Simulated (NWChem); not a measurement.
**the pair BH2Br···CO: a chain of runs**

Aim: the energy (singlet CH2BBrO, MP2/3-21G), then the energy (singlet BH2Br, MP2/3-21G), then a single-point energy (singlet CO, MP2/3-21G), then a single-point energy (singlet BH2Br, MP2/3-21G), then the energy (singlet CO, MP2/3-21G) of CH2BBrO and its partners. 

The calculation is run with NWChem 7.3.0.

**1. Starting point**

The species is CH2BBrO (6 atoms), meant as a singlet with charge 0. The two molecules were placed rigidly side by side, at 1 times their contact distance; the pair isn't optimised.

Bond lengths: B1–Br2 1.891 Å, C5–O6 1.123 Å, B1–H3 1.188 Å, B1–H4 1.188 Å. Angles: Br2–B1–H3 117.8°, Br2–B1–H4 117.8°, H3–B1–H4 124.3°.

**2. A single-point energy at MP2/3-21G (run 1)**

Input file run.nw:

```
start run
title "CH2BBrO mp2"
memory total 2200 mb
charge 0
geometry units angstrom noautosym nocenter noautoz
  B       -0.167780       0.040080      -0.091820
  Br       1.456220      -0.348320       0.795880
  H       -1.125080      -0.602220       0.196780
  H       -0.163380       0.910470      -0.900820
  C       -2.000830      -2.787930       2.550280
  O       -1.305990      -1.905790       2.580400
end
basis "ao basis" spherical bse
  B library 3-21G
  Br library 3-21G
  H library 3-21G
  C library 3-21G
  O library 3-21G
end
scf
  thresh 1e-08
  maxiter 80
  noprint "final vectors analysis"
end
mp2
  freeze core 12
  tight
end
task mp2 energy
```

The run is started by

```sh
$ nwchem run.nw > run.out
```

The program printed:

```text
[...]
  functions       =    53
[...]
  wavefunction    = RHF
[...]
         Total SCF energy =  -2697.846584378334
      One-electron energy =  -4093.669516676324
      Two-electron energy =   1226.863977251258
 Nuclear repulsion energy =    168.958955046732
        Time for solution =      1.7s
[...]
          Total MP2 energy         -2698.145075010445
[...]
```

Wall time 2.7 s (1 thread of Intel Xeon 6975P-C (Granite Rapids), shared host); peak memory 0.11 GiB.

**3. BH2Br: a single-point energy at MP2/3-21G (run 2)**

Input file bbrh2.nw:

```
start bbrh2
memory 2200 mb

geometry noautosym nocenter noautoz
  B     -0.167780     0.040080    -0.091820
  Br     1.456220    -0.348320     0.795880
  H     -1.125080    -0.602220     0.196780
  H     -0.163380     0.910470    -0.900820
end

basis "ao basis" spherical bse
  B library 3-21G
  Br library 3-21G
  H library 3-21G
end

scf
  thresh 1e-08
  maxiter 80
  noprint "final vectors analysis"
end

mp2
  freeze core 10
  tight
end

task mp2 energy
```

The run is started by

```sh
$ nwchem bbrh2.nw > bbrh2.out
```

The program printed:

```text
[...]
  functions       =    35
[...]
  wavefunction    = RHF
[...]
         Total SCF energy =  -2585.753274548415
      One-electron energy =  -3738.674523338465
      Two-electron energy =   1085.331890419022
 Nuclear repulsion energy =     67.589358371028
        Time for solution =      0.8s
[...]
          Total MP2 energy         -2585.843756001332
[...]
```

It took 1.6 s on 1 thread of Intel Xeon 6975P-C (Granite Rapids), shared host; peak memory 0.097 GiB.

**4. CO: the energy at MP2/3-21G (run 3)**

Input file work.nw:

```
start work
title "CO energy"
memory stack 880 mb heap 220 mb global 1100 mb
charge 0

geometry units angstrom noautosym nocenter noautoz
 C       -2.000830      -2.787930       2.550280
 O       -1.305990      -1.905790       2.580400
end

basis spherical bse
 * library 3-21G
end

scf
 thresh 1e-08
 maxiter 80
 noprint "final vectors analysis"
end

mp2
 freeze core 2
 tight
end

task mp2 energy
```

The run is started by

```sh
$ nwchem work.nw > work.out
```

The program printed:

```text
[...]
  functions       =    18
[...]
  wavefunction    = RHF
[...]
         Total SCF energy =   -112.093219687714
      One-electron energy =   -197.310224117073
      Two-electron energy =     62.605303535516
 Nuclear repulsion energy =     22.611700893842
        Time for solution =      0.0s
[...]
          Total MP2 energy          -112.300300925510
[...]
```

Wall time 0.62 s (1 thread of Intel Xeon 6975P-C (Granite Rapids), shared host); peak memory 0.096 GiB.

**5. BH2Br among ghost functions: a single-point energy at MP2/3-21G (with ghost functions) (run 4)**

Input file nw.nw:

```
start nw
title "BBrH2"
memory total 2200 mb
geometry units atomic noautosym nocenter noautoz
  B   -0.31705825   0.07574022  -0.17351465
  Br   2.75185698  -0.65822940   1.50399523
  H   -2.12609307  -1.13803087   0.37186031
  H   -0.30874345   1.72053894  -1.70230309
  bqC     -3.781021    -5.268424     4.819331
  bqO     -2.467963    -3.601421     4.876249
end
basis spherical bse
  B library 3-21G
  Br library 3-21G
  H library 3-21G
  bqC library C 3-21G
  bqO library O 3-21G
end
scf
  thresh 1e-08
  maxiter 80
  print low
end
mp2
  freeze core 10
  tight
end
task mp2 energy
```

The run is started by

```sh
$ nwchem nw.nw > nw.out
```

The program printed:

```text
[...]
  functions       =    53
[...]
  wavefunction    = RHF
[...]
         Total SCF energy =  -2585.753418707086
      One-electron energy =  -3738.667434562702
      Two-electron energy =   1085.324662375678
 Nuclear repulsion energy =     67.589353479938
        Time for solution =      1.3s
[...]
          Total MP2 energy         -2585.843958112410
[...]
```

Wall time 2.4 s (1 thread of Intel Xeon 6975P-C (Granite Rapids), shared host); peak memory 0.11 GiB.

**6. CO among ghost functions: the energy at MP2/3-21G (with ghost functions) (run 5)**

Input file geom.nw:

```
start geom
memory 2200 mb

geometry noautosym nocenter noautoz
  C     -2.000830    -2.787930     2.550280
  O     -1.305990    -1.905790     2.580400
  bqB     -0.167780     0.040080    -0.091820
  bqBr     1.456220    -0.348320     0.795880
  bqH     -1.125080    -0.602220     0.196780
  bqH     -0.163380     0.910470    -0.900820
end

basis "ao basis" spherical bse
  C library 3-21G
  O library 3-21G
  bqB library B 3-21G
  bqBr library Br 3-21G
  bqH library H 3-21G
end

scf
  thresh 1e-08
  maxiter 80
  print low
end

mp2
  freeze core 2
  tight
end

task mp2
```

The run is started by

```sh
$ nwchem geom.nw > geom.out
```

The program printed:

```text
[...]
  functions       =    53
[...]
  wavefunction    = RHF
[...]
         Total SCF energy =   -112.094921189272
      One-electron energy =   -197.284415834515
      Two-electron energy =     62.577793751401
 Nuclear repulsion energy =     22.611700893842
        Time for solution =      1.1s
[...]
          Total MP2 energy          -112.302377480326
[...]
```

Run time: 2 s. Hardware: 1 thread of Intel Xeon 6975P-C (Granite Rapids), shared host; peak memory 0.11 GiB.

**7. What came out**

| quantity | value |
| --- | --- |
| run 1, MP2/3-21G: total energy | -2698.14508 Eh |
| run 1, MP2/3-21G: correlation energy (12 core orbitals frozen) | -298.5 mEh |
| BH2Br: total energy | -2585.84376 Eh |
| BH2Br: correlation energy (10 core orbitals frozen) | -90.5 mEh |
| CO: total energy | -112.30030 Eh |
| CO: correlation energy (2 core orbitals frozen) | -207.1 mEh |
| BH2Br among ghost functions: total energy | -2585.84396 Eh |
| BH2Br among ghost functions: correlation energy (10 core orbitals frozen) | -90.5 mEh |
| CO among ghost functions: total energy | -112.30238 Eh |
| CO among ghost functions: correlation energy (2 core orbitals frozen) | -207.5 mEh |
| interaction energy of the rigid parts BH2Br and CO (parts in their own basis; closest atoms 2.72 Å apart) | -0.028 eV |
| interaction energy of the rigid parts BH2Br and CO (parts in the whole basis, counterpoise; closest atoms 2.72 Å apart) | 0.034 eV |

In words: The interaction energy of the rigid parts BH2Br and CO (parts in their own basis; closest atoms 2.72 Å apart) is −0.03 eV (−2.7 kJ/mol). Without counterpoise this holds the superposition error of the basis. The interaction energy of the rigid parts BH2Br and CO (parts in the whole basis, counterpoise; closest atoms 2.72 Å apart) is 0.03 eV (3.3 kJ/mol): the parts repel at this shape. The basis-set superposition error is 6.0 kJ/mol. It is larger than the uncorrected attraction, which is thus an artefact of the basis. Mulliken charges (BH2Br) run from -0.11 on Br2 to +0.09 on B1.
